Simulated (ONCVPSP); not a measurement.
# Antimony: generating and testing an ONCV potential

Do these settings give a usable potential? It is generated, then checked for transferability, scattering, ghosts and hardness.

Method: ONCVPSP 4.0.1.1 (patched build), LDA (Perdew-Wang 92), scalar-relativistic.

## 1. The atom and the settings

The settings as typed:

| Quantity | Value |
| --- | --- |
| element | antimony (Sb, Z = 51) |
| type | optimised norm-conserving Vanderbilt (ONCV) |
| frozen core | [Ar] 3d10 |
| valence charge | 23 |
| reference configuration | 4s2 4p6 4d10 5s2 (charge +3) |
| partial waves | 4s+5s: rc 1.20 bohr, ncon 4, nbas 9, qcut 12.4 1/bohr, 2 projectors; 4p: rc 0.90 bohr, ncon 5, nbas 9, qcut 7.4 1/bohr, 2 projectors, debl 0.8 Ha; 4d: rc 1.45 bohr, ncon 5, nbas 9, qcut 11.6 1/bohr, 2 projectors, debl 1.6 Ha |
| local potential | polynomial inside 0.60 bohr (lpopt 3, dvloc0 -1 Ha) |
| core correction | Teter function, fcfact 4.25, rcfact 1.4 |

An earlier all-electron run gives the scale for the radii.

All-electron outer shells of the reference configuration (LDA (PZ), scalar-relativistic, ld1.x):

```csv
shell,level (eV),outermost node (bohr),outermost maximum (bohr)
3d,-545.94,–,0.24
4s,-178.11,0.39,0.72
4p,-131.19,0.39,0.76
4d,-62.94,0.38,0.84
5s,-39.40,0.94,1.81
5p,-29.26,1.03,2.08
```

## 2. Generation

Contents of Sb.dat:

```
# ATOM AND REFERENCE CONFIGURATION
# atsym  z   nc   nv     iexc    psfile
  Sb 51.00    6    4  -001012      upf
#
#   n    l    f
    1    0    2.00
    2    0    2.00
    2    1    6.00
    3    0    2.00
    3    1    6.00
    3    2   10.00
    4    0    2.00
    4    1    6.00
    4    2   10.00
    5    0    2.00
#
# PSEUDOPOTENTIAL AND OPTIMIZATION
# lmax
    2
#
#   l,   rc,      ep,       ncon, nbas, qcut
    0    1.20    0.00    4    9   12.40
    1    0.90    0.00    5    9    7.40
    2    1.45    0.00    5    9   11.60
#
# LOCAL POTENTIAL
# lloc, lpopt,  rc(5),   dvloc0
    4    3    0.60   -1.00
#
# VANDERBILT-KLEINMAN-BYLANDER PROJECTORs
# l, nproj, debl
    0    2    1.70
    1    2    0.80
    2    2    1.60
#
# MODEL CORE CHARGE
# icmod, fcfact, rcfact
    3    4.25    1.40
#
# LOG DERIVATIVE ANALYSIS
# epsh1, epsh2, depsh
   -8.00    5.00    0.04
#
# OUTPUT GRID
# rlmax, drl
    6.00    0.01
#
# TEST CONFIGURATIONS
# ncnf
    4
# nvcnf
#   n    l    f
    5
    4    0    2.00
    4    1    6.00
    4    2   10.00
    5    0    2.00
    5    1    3.00
#
    5
    4    0    2.00
    4    1    6.00
    4    2   10.00
    5    0    2.00
    5    1    2.00
#
    5
    4    0    2.00
    4    1    6.00
    4    2   10.00
    5    0    2.00
    5    1    1.00
#
    5
    4    0    1.00
    4    1    6.00
    4    2   10.00
    5    0    2.00
    5    1    3.00
#
```

On the command line:

```bash
$ oncvpsp.x < Sb.dat > Sb.out
```

What the program wrote to Sb.out (without the consistency checks and plot data):

```text
ONCVPSP  (Optimized Norm-Conservinng Vanderbilt PSeudopotential)
scalar-relativistic version 4.0.1.1, modified

#   n    l    f        energy (Ha)
    1    0    2.00    -1.1135407E+03
    2    0    2.00    -1.7041274E+02
    2    1    6.00    -1.5319123E+02
    3    0    2.00    -3.4270650E+01
    3    1    6.00    -2.8656127E+01
    3    2   10.00    -2.0062624E+01
    4    0    2.00    -6.5456688E+00
    4    1    6.00    -4.8213146E+00
    4    2   10.00    -2.3134035E+00
    5    0    2.00    -1.4477504E+00

Reference configufation results
  iterations    21
  all-electron total energy (Ha)   -6.47414698D+03

Begin loop to  construct optimized pseudo wave functions
and semi-local pseudopoentials for all angular momenta

Calculating optimized projector #   1

 for l=   0

    Fraction of norm inside rc  0.927262
    Optimizing pswf for qcut=  12.41 a_B^-1,  ecut=  77.05 Ha
    Residual kinetic energy error=  5.27D-08 Ha

    Energy error per electron        Cutoff
         Ha          eV             Ha
         0.01000     0.27211       40.46
         0.00100     0.02721       50.27
         0.00010     0.00272       58.38
         0.00001     0.00027       65.09

Calculating optimized projector #   2

 for l=   0

    Fraction of norm inside rc  0.081475
    Optimizing pswf for qcut=  12.41 a_B^-1,  ecut=  77.05 Ha
    Residual kinetic energy error=  7.70D-08 Ha

    Energy error per electron        Cutoff
         Ha          eV             Ha
         0.01000     0.27211       36.64
         0.00100     0.02721       48.07
         0.00010     0.00272       57.30
         0.00001     0.00027       65.03

WARNING wellstate: negative energy specified for n= 5 l=  1
WARNING scattering state with energy  0.25000000
WARNING will be used for the first projector

   Wellstate for l =  1  n =  7
     eigenvalue =   0.2500
     asymptotic potential =   0.7500
     half-point radius =  5.2213

Calculating optimized projector #   1

 for l=   1

    Fraction of norm inside rc  0.604783
    Optimizing pswf for qcut=   7.41 a_B^-1,  ecut=  27.49 Ha
    Residual kinetic energy error=  5.27D-02 Ha

    Energy error per electron        Cutoff
         Ha          eV             Ha
         0.01000     0.27211      121.59
         0.00100     0.02721      287.54
         0.00010     0.00272      330.16
         0.00001     0.00027      360.06

Calculating optimized projector #   2

 for l=   1

    Fraction of norm inside rc  0.013123
    Optimizing pswf for qcut=   7.41 a_B^-1,  ecut=  27.49 Ha
    Residual kinetic energy error=  2.73D-03 Ha

    Energy error per electron        Cutoff
         Ha          eV             Ha
         0.01000     0.27211       14.77
         0.00100     0.02721       44.16
         0.00010     0.00272      312.34
         0.00001     0.00027      408.99

WARNING wellstate: negative energy specified for n= 5 l=  2
WARNING scattering state with energy  0.25000000
WARNING will be used for the first projector

   Wellstate for l =  2  n =  6
     eigenvalue =   0.2500
     asymptotic potential =   0.7500
     half-point radius =  3.7475

Calculating optimized projector #   1

 for l=   2

    Fraction of norm inside rc  0.856713
    Optimizing pswf for qcut=  11.61 a_B^-1,  ecut=  67.43 Ha
    Residual kinetic energy error=  1.68D-07 Ha

    Energy error per electron        Cutoff
         Ha          eV             Ha
         0.01000     0.27211       37.00
         0.00100     0.02721       45.77
         0.00010     0.00272       53.18
         0.00001     0.00027       59.17

Calculating optimized projector #   2

 for l=   2

    Fraction of norm inside rc  0.033642
    Optimizing pswf for qcut=  11.61 a_B^-1,  ecut=  67.43 Ha
    Residual kinetic energy error=  1.76D-07 Ha

    Energy error per electron        Cutoff
         Ha          eV             Ha
         0.01000     0.27211       28.11
         0.00100     0.02721       39.25
         0.00010     0.00272       48.69
         0.00001     0.00027       56.65

Construct Vanderbilt / Kleinmman-Bylander projectors

B matrix Hermiticity error, ll=   0
   1   2    1.2207E-03

  Orthonormal projector coefficients  3.3963E+01  3.4371E+00

B matrix Hermiticity error, ll=   1
   1   2    5.5749E-04

  Orthonormal projector coefficients  3.7116E+01  1.3685E+01

B matrix Hermiticity error, ll=   2
   1   2   -2.6101E-04

  Orthonormal projector coefficients  1.5479E+01  2.4805E+00

Model core correction analysis
  based on d2Exc/dn_idn_j

d2excae - all-electron derivatives

   -3.315788D-02   -3.075918D-02   -2.442588D-02   -3.836930D-03
   -3.075925D-02   -2.937376D-02   -2.448698D-02   -4.657623D-03
   -2.442601D-02   -2.448705D-02   -2.314912D-02   -8.826296D-03
   -3.836888D-03   -4.657444D-03   -8.825133D-03   -3.513092D-02

d2excps - pseudofunction derivatives with no core correction

   -4.041935D-02   -3.653651D-02   -2.842577D-02   -4.941967D-03
   -3.653669D-02   -3.410254D-02   -2.787860D-02   -5.481308D-03
   -2.842603D-02   -2.787871D-02   -2.556244D-02   -9.347632D-03
   -4.941985D-03   -5.481156D-03   -9.346476D-03   -3.529820D-02

rms 2nd derivative error    3.597284E-03

rmatch, rhocmatch    0.5276   45.0555

Teter function model core charge with specified parameters

d2excps - pseudofunction derivatives with core correction

   -3.335654D-02   -3.096909D-02   -2.501297D-02   -3.996395D-03
   -3.096912D-02   -2.966892D-02   -2.515926D-02   -4.751459D-03
   -2.501305D-02   -2.515931D-02   -2.381445D-02   -8.914113D-03
   -3.996347D-03   -4.751276D-03   -8.912950D-03   -3.516225D-02

rms 2nd derivative error    3.820519E-04

Pseudoatom total energy -238.277858

Diagnostic tests using Vanderbilt-Kleinman-Bylander pseudopotentials
  1 or more projectors used as specified by nproj input data

   l    rcore       rmatch      e in        delta e   norm test  slope test

   0   1.2046033   1.2411777  -6.5456688  -0.0000258   1.0002600   1.0002482
   0   1.2046033   1.2411777  -1.4477504   0.0000438   1.0001067   1.0000480

   1   0.9039429   0.9313885  -4.8213146  -0.0000969   1.0002671   1.0003451
   1   0.9039429   0.9313885   0.2500000   0.0000101   1.0008296   1.0008296

   2   1.4500449   1.4940714  -2.3134035   0.0000084   1.0001656   1.0001964
   2   1.4500449   1.4940714   0.2500000   0.0000842   1.0003853   1.0003853

 Testing for bound ghosts
   n   l    E NL Schr. Eq   E Basis Diag.   E Cutoff

   1   0       -6.545695       -6.545691    241.60
       0                       -2.700937    241.60  WARNING - GHOST(-)
   2   0       -1.447707       -1.390972    241.60

   2   1       -4.821411       -4.820524    483.00

   3   2       -2.313395       -2.313346    211.29

 Testing for highly-localized positive-energy ghosts
       l    <radius>/rc     E Basis Diag.   E Cutoff

Test configuration 0

   n   l     f        eae           eps        diff
   1   0  2.0000-1113.54072739
   2   0  2.0000 -170.41273884
   2   1  6.0000 -153.19123021
   3   0  2.0000  -34.27065028
   3   1  6.0000  -28.65612703
   3   2 10.0000  -20.06262351
   4   0  2.0000   -6.54566880   -6.54569461   -2.58D-05
   4   1  6.0000   -4.82131458   -4.82141149   -9.69D-05
   4   2 10.0000   -2.31340346   -2.31339509    8.38D-06
   5   0  2.0000   -1.44775039   -1.44770662    4.38D-05

    Total energies and differences
      AE_ref= -6.47414698D+03  AE_tst= -6.47414698D+03  dif=  0.00D+00
      PS_ref= -2.38277858D+02  PS_tst= -2.38277858D+02  dif= -7.96D-13
      PSP excitation error=  7.96D-13

Test configuration 1

   n   l     f        eae           eps        diff
   1   0  2.0000-1112.43179890
   2   0  2.0000 -169.31370645
   2   1  6.0000 -152.09100137
   3   0  2.0000  -33.17495119
   3   1  6.0000  -27.56032824
   3   2 10.0000  -18.96699558
   4   0  2.0000   -5.45710855   -5.45688925    2.19D-04
   4   1  6.0000   -3.73395521   -3.73398925   -3.40D-05
   4   2 10.0000   -1.23324501   -1.23328183   -3.68D-05
   5   0  2.0000   -0.48087633   -0.48083296    4.34D-05
   5   1  3.0000   -0.18347678   -0.18346889    7.89D-06

    Total energies and differences
      AE_ref= -6.47414698D+03  AE_tst= -6.47596762D+03  dif= -1.82D+00
      PS_ref= -2.38277858D+02  PS_tst= -2.40098903D+02  dif= -1.82D+00
      PSP excitation error=  4.14D-04

Test configuration 2

   n   l     f        eae           eps        diff
   1   0  2.0000-1112.75006273
   2   0  2.0000 -169.63032080
   2   1  6.0000 -152.40782430
   3   0  2.0000  -33.49107199
   3   1  6.0000  -27.87646736
   3   2 10.0000  -19.28309471
   4   0  2.0000   -5.77227502   -5.77208699    1.88D-04
   4   1  6.0000   -4.04897430   -4.04901264   -3.83D-05
   4   2 10.0000   -1.54711822   -1.54714598   -2.78D-05
   5   0  2.0000   -0.77002184   -0.76997254    4.93D-05
   5   1  2.0000   -0.44936726   -0.44935256    1.47D-05

    Total energies and differences
      AE_ref= -6.47414698D+03  AE_tst= -6.47565470D+03  dif= -1.51D+00
      PS_ref= -2.38277858D+02  PS_tst= -2.39785926D+02  dif= -1.51D+00
      PSP excitation error=  3.47D-04

Test configuration 3

   n   l     f        eae           eps        diff
   1   0  2.0000-1113.12290491
   2   0  2.0000 -169.99993192
   2   1  6.0000 -152.77782664
   3   0  2.0000  -33.85961263
   3   1  6.0000  -28.24504062
   3   2 10.0000  -19.65160944
   4   0  2.0000   -6.13853190   -6.13842223    1.10D-04
   4   1  6.0000   -4.41485119   -4.41490899   -5.78D-05
   4   2 10.0000   -1.91065275   -1.91066552   -1.28D-05
   5   0  2.0000   -1.09574510   -1.09569438    5.07D-05
   5   1  1.0000   -0.74994719   -0.74992734    1.98D-05

    Total energies and differences
      AE_ref= -6.47414698D+03  AE_tst= -6.47505763D+03  dif= -9.11D-01
      PS_ref= -2.38277858D+02  PS_tst= -2.39188713D+02  dif= -9.11D-01
      PSP excitation error=  2.13D-04

Test configuration 4

   n   l     f        eae           eps        diff
   1   0  2.0000-1113.24167748
   2   0  2.0000 -170.07933357
   2   1  6.0000 -152.85939153
   3   0  2.0000  -33.92631450
   3   1  6.0000  -28.31158443
   3   2 10.0000  -19.71807881
   4   0  1.0000   -6.10962749   -6.11278050   -3.15D-03
   4   1  6.0000   -4.36894951   -4.37040586   -1.46D-03
   4   2 10.0000   -1.82301929   -1.82266117    3.58D-04
   5   0  2.0000   -0.85606549   -0.85618175   -1.16D-04
   5   1  3.0000   -0.50557355   -0.50561427   -4.07D-05

    Total energies and differences
      AE_ref= -6.47414698D+03  AE_tst= -6.47019343D+03  dif=  3.95D+00
      PS_ref= -2.38277858D+02  PS_tst= -2.34320846D+02  dif=  3.96D+00
      PSP excitation error= -3.45D-03
```

Run time: 7.1 s. Hardware: 1 thread of Neoverse-N1, shared host.

The projector energies used in the p channel were -4.821, 0.250 Ha; the program set a typed value aside. The projector energies used in the d channel were -2.313, 0.250 Ha; the program set a typed value aside.

All-electron and pseudo partial waves u(r) = r·R(r), from the program's wave files:

| r (bohr) | 4d AE | 4d PS |
| --- | --- | --- |
| 0.072 | -0.1899 | 0.0038 |
| 0.145 | -0.5073 | 0.0295 |
| 0.217 | -0.5627 | 0.0922 |
| 0.290 | -0.3707 | 0.1992 |
| 0.362 | -0.0627 | 0.3421 |
| 0.435 | 0.2673 | 0.5100 |
| 0.507 | 0.5528 | 0.6790 |
| 0.580 | 0.7772 | 0.8338 |
| 0.652 | 0.9312 | 0.9553 |
| 0.725 | 1.0256 | 1.0384 |
| 0.798 | 1.0697 | 1.0801 |
| 0.870 | 1.0751 | 1.0849 |
| 0.942 | 1.0533 | 1.0615 |
| 1.015 | 1.0121 | 1.0177 |
| 1.088 | 0.9584 | 0.9614 |
| 1.160 | 0.8983 | 0.8995 |
| 1.232 | 0.8347 | 0.8350 |
| 1.305 | 0.7694 | 0.7693 |
| 1.378 | 0.7051 | 0.7050 |
| 1.450 | 0.6438 | 0.6437 |
| 1.522 | 0.5856 | 0.5855 |
| 1.595 | 0.5301 | 0.5301 |
| 1.668 | 0.4785 | 0.4784 |
| 1.740 | 0.4313 | 0.4313 |
| 1.812 | 0.3880 | 0.3879 |
| 1.885 | 0.3478 | 0.3477 |

Densities times 4π (e/bohr³); a dash where the program caps the true core:

| r (bohr) | pseudo valence | true core | model core |
| --- | --- | --- | --- |
| 0.072 | 1.363 | – | 185.8 |
| 0.217 | 8.84 | – | 145.4 |
| 0.362 | 26.68 | – | 87.94 |
| 0.507 | 42.99 | 59.6 | 39.93 |
| 0.652 | 48.3 | 7.961 | 12.88 |
| 0.798 | 37.93 | 0.981 | 2.588 |
| 0.942 | 23.51 | 0.1239 | 0.2459 |
| 1.088 | 13.1 | 0.01545 | 0.0009212 |
| 1.232 | 7.226 | 0.002024 | 0.004043 |
| 1.378 | 4.055 | 0.0002656 | 0.0007653 |
| 1.522 | 2.394 | 3.672e-05 | 5.886e-05 |
| 1.668 | 1.471 | 5.036e-06 | 0.0001497 |
| 1.812 | 0.9481 | 6.75e-07 | 5.224e-06 |

## 3. The configuration tests of the same run

Excitation and ionisation energies from 4s2 4p6 4d10 5s2, with the error of the potential.

```tsv
valence configuration	charge	ΔE all-electron (eV)	error AE − PS (meV)
4s2 4p6 4d10 5s2 5p3	0	-49.542	+11
4s2 4p6 4d10 5s2 5p2	+1	-41.027	+9.4
4s2 4p6 4d10 5s2 5p1	+2	-24.780	+5.8
4s1 4p6 4d10 5s2 5p3	+1	107.582	-94
```

## 4. Scattering by logarithmic derivatives

Taken from the files of the generation run. The phase is arctan(r·R′/R) of the radial function R, unwrapped, with energies in Ha. A pole is an energy at which the radial function vanishes at the test radius. The pseudo phase is shifted by a multiple of π to meet the all-electron one at the reference energy. Levels narrower than the energy grid can be missing from the poles. The last column is the largest difference on the grid between −0.5 and +0.5 Ha.

| channel | radius (bohr) | reference (Ha) | poles AE | poles PS | window around the reference with phases within 0.05 rad (Ha) | largest difference near zero (rad) |
| --- | --- | --- | --- | --- | --- | --- |
| s | 1.22 | -1.45 | -5.44 | -5.44, -2.68 | above -2.7 | 0.001 |
| p | 0.91 | -4.82 | 1.94 | 1.93 | the whole range | 0.000 |
| d | 1.47 | -2.31 | -1.44 | -1.44 | the whole range | 0.000 |

Phases (rad) along the scan:

| E (Ha) | s AE | s PS | d AE | d PS |
| --- | --- | --- | --- | --- |
| -7.96 | 0.228 | 3.370 | 1.323 | 1.323 |
| -7.24 | -0.862 | 2.280 | 1.300 | 1.300 |
| -6.52 | -1.333 | 1.808 | 1.270 | 1.270 |
| -5.80 | -1.515 | 1.626 | 1.227 | 1.227 |
| -5.08 | -1.614 | 1.527 | 1.160 | 1.160 |
| -4.36 | -1.684 | 1.458 | 1.033 | 1.033 |
| -3.64 | -1.742 | 1.400 | 0.702 | 0.702 |
| -2.92 | -1.798 | 1.343 | -0.461 | -0.461 |
| -2.20 | -1.860 | -1.860 | -1.309 | -1.309 |
| -1.48 | -1.936 | -1.936 | -1.561 | -1.561 |
| -0.76 | -2.039 | -2.039 | -1.695 | -1.695 |
| -0.04 | -2.195 | -2.194 | -1.810 | -1.810 |
| 0.68 | -2.453 | -2.453 | -1.953 | -1.953 |
| 1.40 | -2.893 | -2.891 | -2.200 | -2.200 |
| 2.12 | -3.462 | -3.460 | -2.763 | -2.763 |
| 2.84 | -3.902 | -3.901 | -3.661 | -3.661 |
| 3.56 | -4.159 | -4.158 | -4.160 | -4.160 |
| 4.28 | -4.311 | -4.310 | -4.374 | -4.374 |
| 5.00 | -4.408 | -4.408 | -4.486 | -4.486 |

## 5. Plane-wave cutoff and ghosts

Read off the output, the cutoffs (Ha) at which the residual kinetic energy of the hardest occupied pseudo-wave falls to 1 and 0.1 mHa per electron: 288 Ha and 330 Ha.

The program's own ghost test: GHOST(-) flagged for s at -73.5 eV; no localised positive-energy state flagged.

Cutoff (Ha) at which the first wave of each channel reaches a given error (Ha per electron):

| error | s | p | d |
| --- | --- | --- | --- |
| 1.0e-02 | 40.5 | 121.6 | 37.0 |
| 3.2e-03 | 45.9 | 249.5 | 41.5 |
| 1.0e-03 | 50.3 | 287.5 | 45.8 |
| 3.2e-04 | 54.6 | 311.8 | 49.8 |
| 1.0e-04 | 58.4 | 330.2 | 53.2 |
| 3.2e-05 | 62.1 | 345.3 | 56.5 |
| 1.0e-05 | 65.1 | 360.1 | 59.2 |

## 6. Outcome

| quantity | value |
| --- | --- |
| cutoffs for 1 and 0.1 mHa per electron, occupied waves | 288 Ha and 330 Ha |
| bound ghosts | s at -73.50 eV |
| GHOST(+) flags | none at low energy |
| largest test error (AE − PS) | -94 meV, for 4s1 4p6 4d10 5s2 5p3 |
| largest phase difference near zero energy, channels read | 0.001 rad |
| rms error of d²Exc/dn², without and with the model core | 3.60 and 0.38 mHa |
| projector energies reset by the program | p: -4.821, 0.250 Ha; d: -2.313, 0.250 Ha |

**Reading.** It has a bound ghost (s), a state that the atom doesn't have, and that rules the file out. The worst unpolarised test, 4s1 4p6 4d10 5s2 5p3, is off by 94 meV on 107.6 eV; by total energies transferability rates as fair. The potential is very hard: the looser tolerance needs 288 Ha. At the looser tolerance the 4p wave is the slowest; 4s needs 50 Ha. Near zero energy the phases of the channels with partial waves agree within 0.001 rad. The pseudo curves have a pole with no partner nearby in the atom's: s at -2.68 Ha. All of this concerns the isolated atom, not yet a solid.
